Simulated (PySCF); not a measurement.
# CH4SZn (SMILES [CH3][Zn][SH]) at MP2/STO-3G

Aim: the vertical ionisation energy of CH4SZn at MP2/STO-3G, from 2 runs. 

The results are computed with PySCF 2.14.0.

**1. Starting point**

The species is CH4SZn (7 atoms), meant as a singlet with charge 0. As SMILES, `[CH3][Zn][SH]`. Geometry: relaxed at PBE0-D4/def2-TZVP.

Bond lengths: C1–Zn2 1.934 Å, Zn2–S3 2.177 Å, C1–H4 1.092 Å, C1–H5 1.092 Å, C1–H6 1.092 Å, S3–H7 1.345 Å. Angles: C1–Zn2–S3 179.2°, Zn2–C1–H4 110.7°, Zn2–C1–H5 110.4°, Zn2–C1–H6 110.6°, Zn2–S3–H7 92.8°, H4–C1–H5 108.3°, H4–C1–H6 108.6°, H5–C1–H6 108.3°.

**2. A single-point energy at MP2/STO-3G**

The input, input.py:

```python
from pyscf import gto, mp

mol = gto.Mole()
mol.atom = '''
C   -1.027100   0.690800  -0.401500
Zn   0.354200  -0.396800   0.404800
S    1.891900  -1.625100   1.335300
H   -1.924500   0.097500  -0.588400
H   -0.682400   1.099200  -1.354000
H   -1.291400   1.524300   0.252400
H    2.740500  -1.458000   0.305700
'''
mol.verbose = 3
mol.charge = 0
mol.max_memory = 1860
mol.basis = 'sto-3g'
mol.build()

myscf = mol.RHF()
myscf.conv_tol = 1e-10
myscf.kernel()
if not myscf.converged:
    myscf = myscf.newton().run(myscf.mo_coeff, myscf.mo_occ)

pt = mp.MP2(myscf, frozen=11).run()
etot = pt.e_tot
print('E = %.10f Eh' % etot)
```

Launch:

```console
$ OMP_NUM_THREADS=1 python input.py
```

What it wrote:

```text
converged SCF energy = -2190.12304159132
E(RMP2) = -2190.29624403035  E_corr = -0.173202439028378
E(SCS-RMP2) = -2190.31411268221  E_corr = -0.191071090888961
E = -2190.2962440304 Eh
```

Run time: 1 s. Hardware: 1 thread of Arm Neoverse V1, shared host; peak memory 0.12 GiB.

**3. The doublet cation, same level**

The input, calc.py:

```python
from pyscf import gto, mp

mol = gto.M(
    atom='''
C     -1.940938     1.305423    -0.758725
Zn     0.669341    -0.749843     0.764961
S      3.575173    -3.070994     2.523351
H     -3.636778     0.184248    -1.111915
H     -1.289549     2.077187    -2.558689
H     -2.440392     2.880510     0.476967
H      5.178794    -2.755221     0.577689
''',
    basis='sto-3g',
    spin=1,
    verbose=3,
    charge=1,
    unit='bohr',
    max_memory=1860,
)

mf = mol.UHF()
mf.conv_tol = 1e-10
mf.kernel()
if not mf.converged:
    mf = mf.newton().run(mf.mo_coeff, mf.mo_occ)

pt = mp.MP2(mf, frozen=11).run()
energy = pt.e_tot
print('Final energy', energy)
```

Launch:

```console
$ OMP_NUM_THREADS=1 python calc.py
```

What it wrote:

```text
SCF not converged.
SCF energy = -2190.18074722432 after 50 cycles  <S^2> = 0.7664186  2S+1 = 2.0163518
converged SCF energy = -2190.18685947493  <S^2> = 0.9191826  2S+1 = 2.1625749
E(UMP2) = -2190.31725252432  E_corr = -0.130393049385386
E(SCS-UMP2) = -2190.32677715149  E_corr = -0.13991767655778
Final energy -2190.3172525243153
```

Run time: 1.9 s. Hardware: 1 thread of Arm Neoverse V1, shared host; peak memory 0.12 GiB.

**4. Summary of results**

At MP2/STO-3G, 11 core orbitals frozen:

```
                                                                  quantity           value
                                              singlet CH4SZn: total energy  -2190.29624 Eh
                      singlet CH4SZn: dipole moment (Hartree–Fock density)          0.86 D
                       singlet CH4SZn: HOMO energy (Hartree–Fock orbitals)        -3.06 eV
                       singlet CH4SZn: LUMO energy (Hartree–Fock orbitals)         5.56 eV
                     singlet CH4SZn: HOMO–LUMO gap (Hartree–Fock orbitals)         8.62 eV
              singlet CH4SZn: correlation energy (11 core orbitals frozen)      -173.2 mEh
                                              doublet cation: total energy  -2190.31725 Eh
doublet cation: HOMO energy (Hartree–Fock orbitals) (highest over α and β)       -13.47 eV
 doublet cation: LUMO energy (Hartree–Fock orbitals) (lowest over α and β)        -1.81 eV
              doublet cation: correlation energy (11 core orbitals frozen)      -130.4 mEh
                         doublet cation: ⟨S²⟩ of the reference determinant           0.919
              vertical ionisation energy (to the doublet cation), in doubt       -0.572 eV
```

**Reading.** This value lies far from the orbital energy or is too small for a neutral ground state: the hole may sit in another orbital, or the first species is not in its lowest state. In a minimal basis such a difference can be off by several eV, whatever the method. Mulliken charges (singlet CH4SZn) of the mean-field density run from -0.43 on C1 to +0.65 on Zn2. ⟨S²⟩ (doublet cation) is 0.92 where a pure doublet has 0.75: the reference is spin-contaminated. Mulliken charges (doublet cation) of the mean-field density run from -0.36 on C1 to +0.91 on Zn2; they depend strongly on the basis.
